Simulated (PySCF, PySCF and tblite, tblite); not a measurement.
# C6H7NS: a path driven as rotation about a bond, and NMR exchange

How fast is rotation about a bond in C6H7NS (`C#CC(=S)N(C)C=C`), and when do the exchanging lines merge?

Computed with tblite 0.8.0 (tight binding) and PySCF 2.14.0 (DFT, with response routines of our own); each step states its level. Atoms count from 0 throughout.

### Step 1. The molecule as given

15 atoms, charge 0, multiplicity 1; geometry from: force field or distance geometry start.

Bonds of the start (Å): C0–C1 1.21, C0–H8 1.06, C1–C2 1.45, C2–N4 1.42, C2–S3 1.67, C5–H10 1.09, C5–H11 1.09, C5–H9 1.09, C6–C7 1.34, C6–H12 1.08, C7–H13 1.09, C7–H14 1.09, N4–C5 1.47, N4–C6 1.40.

### Step 2. GFN2-xTB relaxation, start minimum

What the job is given:

```
{"job": {"xc": "GFN2-xTB", "basis": "xTB", "kind": "relax"}, "charge": 0, "multiplicity": 1}
C      3.224600     0.679800    -0.524200
C      2.256300    -0.042600    -0.486900
C      1.121800    -0.941000    -0.419200
S      1.554200    -2.540100    -0.603400
N     -0.187300    -0.413800    -0.234800
C     -1.362600    -1.302000    -0.187800
C     -0.401300     0.965400    -0.116400
C     -1.578200     1.569900     0.065500
H      4.073800     1.316300    -0.564600
H     -2.049100    -1.040400    -0.992200
H     -1.856500    -1.178900     0.781700
H     -1.113000    -2.360500    -0.292000
H      0.470600     1.604200    -0.147300
H     -2.523600     1.036000     0.119000
H     -1.634000     2.655600     0.152000
```

On the command line:

```console
$ OMP_NUM_THREADS=1 python ens_run.py task.json out
```

The driver reads the study from task.json and runs its stages one after another.

Log:

```text
step      E/eV     max force
  0    -611.65234    1.778
  1    -611.73497    1.019
  2    -611.77645    2.213
  3    -611.83231    1.410
  4    -611.86787    0.685
  5    -611.89320    0.315
  6    -611.90489    0.345
  7    -611.91269    0.212
  8    -611.91527    0.169
  9    -611.91710    0.112
 10    -611.91875    0.110
 11    -611.92058    0.116
 12    -611.92199    0.097
 13    -611.92315    0.107
 14    -611.92388    0.090
 15    -611.92441    0.051
 16    -611.92473    0.044
 17    -611.92487    0.027
 18    -611.92492    0.023
 19    -611.92496    0.020
 20    -611.92502    0.024
 21    -611.92508    0.023
 22    -611.92512    0.016
 23    -611.92515    0.016
 24    -611.92519    0.022
 25    -611.92522    0.023
 26    -611.92525    0.020
 27    -611.92528    0.018
 28    -611.92531    0.023
 29    -611.92535    0.028
 30    -611.92541    0.028
 31    -611.92545    0.015
 32    -611.92547    0.013
 33    -611.92548    0.012
 34    -611.92549    0.014
 35    -611.92551    0.015
 36    -611.92552    0.010
 37    -611.92553    0.006
 38    -611.92553    0.006
 39    -611.92553    0.006
 40    -611.92554    0.006
 41    -611.92554    0.006
 42    -611.92555    0.006
 43    -611.92555    0.006
 44    -611.92555    0.006
 45    -611.92556    0.004
 46    -611.92556    0.003
```

Gain 0.273 eV; displacement 0.08 Å root mean square.

### Step 3. Relaxed scan, rotation

What the job is given:

```
{"job": {"xc": "GFN2-xTB", "basis": "xTB", "coordinate": [["t", [1, 2, 4, 5], 0.25], ["t", [1, 2, 4, 6], 0.25], ["t", [3, 2, 4, 5], 0.25], ["t", [3, 2, 4, 6], 0.25]], "kind": "drive"}, "charge": 0, "multiplicity": 1}
C      3.182634     0.646219    -0.523264
C      2.161333     0.012933    -0.462829
C      1.070239    -0.882396    -0.415262
S      1.425767    -2.490396    -0.581286
N     -0.179750    -0.389837    -0.241141
C     -1.311206    -1.282789    -0.188841
C     -0.398350     0.971147    -0.109968
C     -1.581115     1.550844     0.061961
H      4.058768     1.221679    -0.572594
H     -2.010220    -1.050417    -0.993721
H     -1.821286    -1.186426     0.770860
H     -0.955209    -2.305237    -0.305960
H      0.505923     1.561904    -0.159853
H     -2.508557     1.011501     0.118068
H     -1.643387     2.619260     0.153244
```

Log:

```text
point  coordinate     E/eV
  0    -75.600     -611.89282
  1    -61.200     -611.79258
  2    -46.800     -611.62515
  3    -32.000     -611.40836
  4    -16.800     -611.18223
  5      0.100     -611.05719
  6     16.700     -611.18385
  7     32.000     -611.40319
  8     46.700     -611.60886
  9     61.100     -611.76126
 10     75.500     -611.84908
 11     90.000     -611.87588
```

The highest point is number 5, 19.3 kcal/mol above the first.

### Step 4. Nudged elastic band, leg 1

The job, as its differences from that of step 3:

```diff
@@ -1,2 +1,2 @@
-{"job": {"xc": "GFN2-xTB", "basis": "xTB", "coordinate": [["t", [1, 2, 4, 5], 0.25], ["t", [1, 2, 4, 6], 0.25], ["t", [3, 2, 4, 5], 0.25], ["t", [3, 2, 4, 6], 0.25]], "kind": "drive"}, "charge": 0, "multiplicity": 1}
+{"job": {"xc": "GFN2-xTB", "basis": "xTB", "kind": "neb"}, "charge": 0, "multiplicity": 1}
 C      3.182634     0.646219    -0.523264
```

Log:

```text
image   E - E0 / eV
  0       0.0000
  1       0.1379
  2       0.5042
  3       0.8679
  4       0.4694
  5       0.1396
  6       0.0455
```

The highest point is number 3, 20.0 kcal/mol above the first.

### Step 5. Saddle search, leg 1

What the job is given:

```
{"job": {"xc": "GFN2-xTB", "basis": "xTB", "kind": "saddle"}, "charge": 0, "multiplicity": 1}
C      3.374546    -0.163929     0.351109
C      2.277787    -0.310050    -0.125198
C      1.019485    -0.470689    -0.726147
S      0.891156    -1.081982    -2.239585
N     -0.088927    -0.073479     0.051221
C     -0.874352    -1.156162     0.604957
C     -0.719551     1.105044    -0.314619
C     -1.963451     1.457375    -0.016090
H      4.329384    -0.035871     0.769758
H     -1.648019    -1.499143    -0.091642
H     -1.345821    -0.813812     1.525689
H     -0.212834    -1.989347     0.838892
H     -0.066283     1.781498    -0.850528
H     -2.647366     0.820407     0.513230
H     -2.325753     2.430138    -0.291047
```

Log:

```text
step      E/eV     max force
  0    -611.05766   0.0422
  1    -611.05801   0.1032
  2    -611.05831   0.0304
  3    -611.05826   0.0771
  4    -611.05853   0.0149
  5    -611.05856   0.0177
  6    -611.05858   0.0000
lowest wavenumbers (cm-1): -162.8 72.4 121.5 132.4 165.5 196.4
```

Point group C1; 1 imaginary mode, 163i cm⁻¹, carried by C5, S3, C6, C1. Steps downhill from it reached both ends.

### Step 6. Saddle search, other pyramid

What the job is given:

```
{"job": {"xc": "GFN2-xTB", "basis": "xTB", "kind": "saddle"}, "charge": 0, "multiplicity": 1}
C      3.384180    -0.175451     0.328196
C      2.280534    -0.302278    -0.138462
C      1.014067    -0.461858    -0.721248
S      0.863059    -1.082861    -2.228650
N     -0.085056    -0.065459     0.071073
C     -0.245915     1.365958     0.215260
C     -0.419696    -0.898941     1.127734
C     -1.064298    -0.552148     2.234221
H      4.344103    -0.063388     0.739167
H      0.404589     1.780421     0.994129
H     -1.285135     1.576338     0.464083
H     -0.010404     1.843145    -0.735640
H     -0.141539    -1.929952     0.950434
H     -1.355767     0.457230     2.457769
H     -1.333755    -1.301555     2.954698
```

Log:

```text
step      E/eV     max force
  0    -611.03417   0.3223
  1    -611.04425   0.0480
  2    -611.04434   0.0051
  3    -611.04435   0.0042
  4    -611.04435   0.0000
lowest wavenumbers (cm-1): -163.3 64.0 126.3 134.4 161.8 206.3
```

Point group C1; 1 imaginary mode, 163i cm⁻¹, carried by C5, C1, S3, C6. Steps downhill from it reached both ends.

### Step 7. Shieldings, start: PBE0/pcSseg-1

What the job is given:

```
{"job": {"kind": "nmr", "xc": "PBE0", "basis": "pcSseg-1", "pop": false}, "charge": 0, "multiplicity": 1}
C      3.182634     0.646219    -0.523264
C      2.161333     0.012933    -0.462829
C      1.070239    -0.882396    -0.415262
S      1.425767    -2.490396    -0.581286
N     -0.179750    -0.389837    -0.241141
C     -1.311206    -1.282789    -0.188841
C     -0.398350     0.971147    -0.109968
C     -1.581115     1.550844     0.061961
H      4.058768     1.221679    -0.572594
H     -2.010220    -1.050417    -0.993721
H     -1.821286    -1.186426     0.770860
H     -0.955209    -2.305237    -0.305960
H      0.505923     1.561904    -0.159853
H     -2.508557     1.011501     0.118068
H     -1.643387     2.619260     0.153244
```

Log:

```text
coarse grid: 13544 points
cycle   1  E = -685.0180178231  dE =  1.340e+00  |g| = 5.570e-01  |ddm| = 3.836e+00
cycle   2  E = -684.7871173999  dE =  2.309e-01  |g| = 1.114e+00  |ddm| = 1.929e+00
cycle   3  E = -685.0952240180  dE = -3.081e-01  |g| = 1.780e-01  |ddm| = 1.486e+00
cycle   4  E = -685.1028628271  dE = -7.639e-03  |g| = 6.750e-02  |ddm| = 2.779e-01
cycle   5  E = -685.1037789210  dE = -9.161e-04  |g| = 3.472e-02  |ddm| = 8.158e-02
cycle   6  E = -685.1040598147  dE = -2.809e-04  |g| = 8.229e-03  |ddm| = 3.408e-02
cycle   7  E = -685.1040794173  dE = -1.960e-05  |g| = 2.538e-03  |ddm| = 1.271e-02
cycle   8  E = -685.1040810706  dE = -1.653e-06  |g| = 6.823e-04  |ddm| = 3.181e-03
final grid: 127592 points
cycle   9  E = -685.1545729705  dE = -3.866e-05  |g| = 9.883e-03  |ddm| = 6.329e-02
cycle  10  E = -685.1545008382  dE =  7.213e-05  |g| = 1.836e-02  |ddm| = 3.575e-02
cycle  11  E = -685.1545984534  dE = -9.762e-05  |g| = 2.954e-03  |ddm| = 2.768e-02
cycle  12  E = -685.1546003893  dE = -1.936e-06  |g| = 6.704e-04  |ddm| = 2.803e-03
cycle  13  E = -685.1546005012  dE = -1.119e-07  |g| = 3.164e-04  |ddm| = 1.004e-03
cycle  14  E = -685.1546005246  dE = -2.339e-08  |g| = 8.446e-05  |ddm| = 2.673e-04
cycle  15  E = -685.1546005264  dE = -1.765e-09  |g| = 3.318e-05  |ddm| = 1.263e-04
cycle  16  E = -685.1546005266  dE = -2.517e-10  |g| = 7.685e-06  |ddm| = 3.468e-05
converged SCF energy = -685.1546005266

GIAO shielding tensors (ppm)
atom      isotropic    diamagn.    paramagn.     s11        s22        s33       span
  0 C       79.674     257.978    -178.304     22.224     47.526    169.272    147.048
  1 C      107.122     253.724    -146.602     -1.505     15.096    307.776    309.281
  2 C        1.378     249.197    -247.820   -139.938     36.532    107.539    247.477
  3 S      -23.588    1054.321   -1077.909   -713.357     22.610    619.982   1333.338
  4 N       66.661     332.034    -265.373    -69.780     88.603    181.159    250.940
  5 C      154.551     245.609     -91.058    129.014    157.059    177.579     48.565
  6 C       43.869     253.705    -209.836    -60.418     61.302    130.723    191.141
  7 C       87.089     255.425    -168.335      2.603     87.409    171.257    168.654
  8 H       27.555      33.624      -6.070     23.872     24.532     34.259     10.387
  9 H       29.123      29.314      -0.191     24.971     26.825     35.573     10.602
 10 H       29.122      29.914      -0.792     24.968     26.834     35.563     10.595
 11 H       25.277      28.648      -3.371     18.022     27.269     30.541     12.519
 12 H       23.720      32.364      -8.643     19.240     21.791     30.130     10.890
 13 H       27.133      31.713      -4.579     24.507     25.081     31.812      7.305
 14 H       27.038      29.424      -2.386     24.973     26.185     29.955      4.982
```

It took 19 s on 1 thread of Intel Xeon 6975P-C, shared host; peak memory 0.82 GiB.

In short: HOMO -6.33 eV, LUMO -2.16 eV; dipole 3.39 D.

### Step 8. Shieldings, saddle of leg 1: PBE0/pcSseg-1

What the job is given:

```
{"job": {"kind": "nmr", "xc": "PBE0", "basis": "pcSseg-1", "pop": false}, "charge": 0, "multiplicity": 1}
C      3.384180    -0.175451     0.328196
C      2.280534    -0.302278    -0.138462
C      1.014067    -0.461858    -0.721248
S      0.863059    -1.082861    -2.228650
N     -0.085056    -0.065459     0.071073
C     -0.871074    -1.155386     0.609457
C     -0.715136     1.115948    -0.290156
C     -1.970620     1.454420    -0.026936
H      4.344103    -0.063388     0.739167
H     -1.594841    -1.543427    -0.116599
H     -1.401169    -0.799793     1.491898
H     -0.198689    -1.960005     0.905885
H     -0.050341     1.806884    -0.792596
H     -2.669199     0.802102     0.463208
H     -2.329818     2.430551    -0.294237
```

Log:

```text
coarse grid: 13544 points
cycle   1  E = -684.9949041161  dE =  1.272e+00  |g| = 5.312e-01  |ddm| = 3.850e+00
cycle   2  E = -684.8509086568  dE =  1.440e-01  |g| = 9.361e-01  |ddm| = 1.463e+00
cycle   3  E = -685.0591839491  dE = -2.083e-01  |g| = 2.013e-01  |ddm| = 1.136e+00
cycle   4  E = -685.0694464267  dE = -1.026e-02  |g| = 6.514e-02  |ddm| = 2.980e-01
cycle   5  E = -685.0703460574  dE = -8.996e-04  |g| = 2.864e-02  |ddm| = 7.120e-02
cycle   6  E = -685.0705320854  dE = -1.860e-04  |g| = 8.836e-03  |ddm| = 3.066e-02
cycle   7  E = -685.0705548012  dE = -2.272e-05  |g| = 2.345e-03  |ddm| = 1.265e-02
cycle   8  E = -685.0705560792  dE = -1.278e-06  |g| = 8.841e-04  |ddm| = 3.307e-03
final grid: 127592 points
cycle   9  E = -685.1209874191  dE = -2.650e-05  |g| = 9.971e-03  |ddm| = 5.484e-02
cycle  10  E = -685.1209097637  dE =  7.766e-05  |g| = 1.900e-02  |ddm| = 3.239e-02
cycle  11  E = -685.1210125270  dE = -1.028e-04  |g| = 3.287e-03  |ddm| = 2.553e-02
cycle  12  E = -685.1210151936  dE = -2.667e-06  |g| = 5.244e-04  |ddm| = 3.357e-03
cycle  13  E = -685.1210152469  dE = -5.332e-08  |g| = 3.316e-04  |ddm| = 7.590e-04
cycle  14  E = -685.1210152757  dE = -2.879e-08  |g| = 4.639e-05  |ddm| = 2.613e-04
cycle  15  E = -685.1210152762  dE = -5.205e-10  |g| = 2.000e-05  |ddm| = 9.564e-05
converged SCF energy = -685.1210152762

GIAO shielding tensors (ppm)
atom      isotropic    diamagn.    paramagn.     s11        s22        s33       span
  0 C       94.035     256.406    -162.370     22.490     63.605    196.011    173.521
  1 C       93.659     253.025    -159.366     -6.046     -1.589    288.611    294.657
  2 C      -54.511     252.828    -307.338   -253.588    -21.744    111.800    365.388
  3 S     -770.178    1055.004   -1825.182  -2140.033   -795.660    625.159   2765.192
  4 N      137.547     332.057    -194.509     69.469    139.899    203.273    133.804
  5 C      148.011     246.935     -98.923    116.817    147.225    179.992     63.175
  6 C       40.073     253.536    -213.464    -72.070     56.792    135.496    207.566
  7 C      100.166     254.994    -154.828      7.877    115.954    176.669    168.792
  8 H       28.104      33.091      -4.986     23.558     24.904     35.852     12.294
  9 H       28.923      30.100      -1.177     24.838     27.101     34.831      9.993
 10 H       28.751      30.917      -2.167     25.531     26.266     34.455      8.924
 11 H       28.921      29.890      -0.969     24.434     28.270     34.059      9.625
 12 H       25.629      31.242      -5.613     22.556     24.703     29.629      7.074
 13 H       27.634      32.181      -4.547     24.901     25.820     32.182      7.280
 14 H       27.460      29.081      -1.620     25.514     26.220     30.646      5.132
```

It took 19 s on 1 thread of Intel Xeon 6975P-C, shared host; peak memory 0.83 GiB.

This run: HOMO -6.12 eV, LUMO -3.19 eV; dipole 1.98 D.

### Step 9. Shieldings, end: PBE0/pcSseg-1

What the job is given:

```
{"job": {"kind": "nmr", "xc": "PBE0", "basis": "pcSseg-1", "pop": false}, "charge": 0, "multiplicity": 1}
C      3.075134    -1.303729     0.143613
C      2.142246    -0.674198    -0.282870
C      1.166627     0.126364    -0.915872
S      1.662432     0.966934    -2.252828
N     -0.088183     0.160170    -0.404026
C     -0.432207    -0.612246     0.767532
C     -1.070418     0.936091    -0.995197
C     -2.326693     1.044543    -0.581036
H      3.876334    -1.859780     0.531024
H     -1.230294    -1.318026     0.527362
H     -0.774691     0.051123     1.564632
H      0.439635    -1.164072     1.112673
H     -0.719773     1.475451    -1.863612
H     -2.724875     0.530994     0.275459
H     -3.009456     1.677940    -1.116111
```

Log:

```text
coarse grid: 13544 points
cycle   1  E = -685.0174716297  dE =  1.335e+00  |g| = 5.494e-01  |ddm| = 3.815e+00
cycle   2  E = -684.7895563401  dE =  2.279e-01  |g| = 1.101e+00  |ddm| = 1.934e+00
cycle   3  E = -685.0948065845  dE = -3.053e-01  |g| = 1.709e-01  |ddm| = 1.475e+00
cycle   4  E = -685.1018011437  dE = -6.995e-03  |g| = 6.577e-02  |ddm| = 2.739e-01
cycle   5  E = -685.1026627966  dE = -8.617e-04  |g| = 3.447e-02  |ddm| = 8.425e-02
cycle   6  E = -685.1029410190  dE = -2.782e-04  |g| = 7.730e-03  |ddm| = 3.238e-02
cycle   7  E = -685.1029576494  dE = -1.663e-05  |g| = 2.720e-03  |ddm| = 1.140e-02
cycle   8  E = -685.1029595166  dE = -1.867e-06  |g| = 7.239e-04  |ddm| = 3.114e-03
final grid: 127592 points
cycle   9  E = -685.1533582490  dE = -3.500e-05  |g| = 9.938e-03  |ddm| = 5.472e-02
cycle  10  E = -685.1532847448  dE =  7.350e-05  |g| = 1.859e-02  |ddm| = 3.542e-02
cycle  11  E = -685.1533841716  dE = -9.943e-05  |g| = 2.918e-03  |ddm| = 2.691e-02
cycle  12  E = -685.1533860543  dE = -1.883e-06  |g| = 6.254e-04  |ddm| = 2.780e-03
cycle  13  E = -685.1533861458  dE = -9.146e-08  |g| = 3.237e-04  |ddm| = 8.981e-04
cycle  14  E = -685.1533861708  dE = -2.501e-08  |g| = 7.702e-05  |ddm| = 2.619e-04
cycle  15  E = -685.1533861722  dE = -1.423e-09  |g| = 3.285e-05  |ddm| = 1.149e-04
cycle  16  E = -685.1533861724  dE = -2.472e-10  |g| = 8.568e-06  |ddm| = 3.155e-05
converged SCF energy = -685.1533861724

GIAO shielding tensors (ppm)
atom      isotropic    diamagn.    paramagn.     s11        s22        s33       span
  0 C       81.530     258.202    -176.671     20.610     50.786    173.195    152.585
  1 C      105.960     253.008    -147.048     -3.258     15.668    305.469    308.727
  2 C        1.266     247.994    -246.729   -147.509     46.388    104.918    252.427
  3 S       -8.834    1054.333   -1063.167   -656.655    -23.565    653.718   1310.372
  4 N       73.221     331.360    -258.139    -78.611    109.833    188.441    267.051
  5 C      149.166     248.820     -99.654    130.369    136.949    180.182     49.813
  6 C       46.392     248.373    -201.981    -71.083     58.846    151.413    222.496
  7 C       84.402     255.943    -171.541     -7.114     87.517    172.805    179.918
  8 H       27.591      33.759      -6.168     23.696     24.596     34.482     10.785
  9 H       28.673      31.061      -2.389     25.025     26.485     34.507      9.482
 10 H       28.667      31.444      -2.776     25.011     26.496     34.495      9.483
 11 H       26.882      30.976      -4.094     21.156     28.196     31.295     10.139
 12 H       22.703      29.725      -7.022     16.670     21.759     29.681     13.010
 13 H       26.975      32.266      -5.291     24.362     24.829     31.734      7.371
 14 H       26.784      27.676      -0.892     24.639     25.720     29.994      5.355
```

Wall time 19 s (1 thread of Intel Xeon 6975P-C, shared host); peak memory 0.83 GiB.

In short: HOMO -6.28 eV, LUMO -2.22 eV; dipole 4.22 D.

### Step 10. Single-point energy: PBE0/pcSseg-1

What the job is given:

```
{"job": {"kind": "sp", "xc": "PBE0", "basis": "pcSseg-1", "pop": false}, "charge": 0, "multiplicity": 1}
C      3.424118    -0.180675     0.311562
C      2.325331    -0.313141    -0.165150
C      1.035441    -0.460564    -0.702946
S      0.806619    -1.066547    -2.200292
N     -0.055259    -0.058261     0.099378
C     -0.250619     1.369293     0.218040
C     -0.414568    -0.897675     1.139371
C     -1.085062    -0.556168     2.232698
H      4.388436    -0.073193     0.713547
H      0.366168     1.811899     1.009766
H     -1.301412     1.560336     0.433402
H      0.001226     1.838469    -0.732463
H     -0.134567    -1.928063     0.961878
H     -1.381753     0.452498     2.452684
H     -1.375133    -1.309009     2.941287
```

Log:

```text
coarse grid: 13544 points
cycle   1  E = -684.9957232009  dE =  1.278e+00  |g| = 5.313e-01  |ddm| = 3.813e+00
cycle   2  E = -684.8576917052  dE =  1.380e-01  |g| = 9.240e-01  |ddm| = 1.449e+00
cycle   3  E = -685.0600617574  dE = -2.024e-01  |g| = 2.000e-01  |ddm| = 1.118e+00
cycle   4  E = -685.0701270932  dE = -1.007e-02  |g| = 6.553e-02  |ddm| = 2.950e-01
cycle   5  E = -685.0709976551  dE = -8.706e-04  |g| = 2.976e-02  |ddm| = 7.479e-02
cycle   6  E = -685.0712019304  dE = -2.043e-04  |g| = 8.984e-03  |ddm| = 3.354e-02
cycle   7  E = -685.0712254370  dE = -2.351e-05  |g| = 2.144e-03  |ddm| = 1.494e-02
cycle   8  E = -685.0712264618  dE = -1.025e-06  |g| = 9.319e-04  |ddm| = 2.969e-03
final grid: 127592 points
cycle   9  E = -685.1211538801  dE = -2.677e-05  |g| = 9.802e-03  |ddm| = 5.260e-02
cycle  10  E = -685.1210812921  dE =  7.259e-05  |g| = 1.854e-02  |ddm| = 3.370e-02
cycle  11  E = -685.1211779882  dE = -9.670e-05  |g| = 3.156e-03  |ddm| = 2.547e-02
cycle  12  E = -685.1211804316  dE = -2.443e-06  |g| = 5.340e-04  |ddm| = 3.384e-03
cycle  13  E = -685.1211804913  dE = -5.972e-08  |g| = 3.143e-04  |ddm| = 8.317e-04
cycle  14  E = -685.1211805171  dE = -2.580e-08  |g| = 4.571e-05  |ddm| = 2.565e-04
cycle  15  E = -685.1211805175  dE = -4.638e-10  |g| = 1.925e-05  |ddm| = 8.410e-05
converged SCF energy = -685.1211805175
```

Run time: 9.6 s. Hardware: 1 thread of Intel Xeon 6975P-C, shared host; peak memory 0.63 GiB.

Key values: HOMO -6.12 eV, LUMO -3.15 eV; dipole 2.40 D.

(Continued in part 2 of 2.)
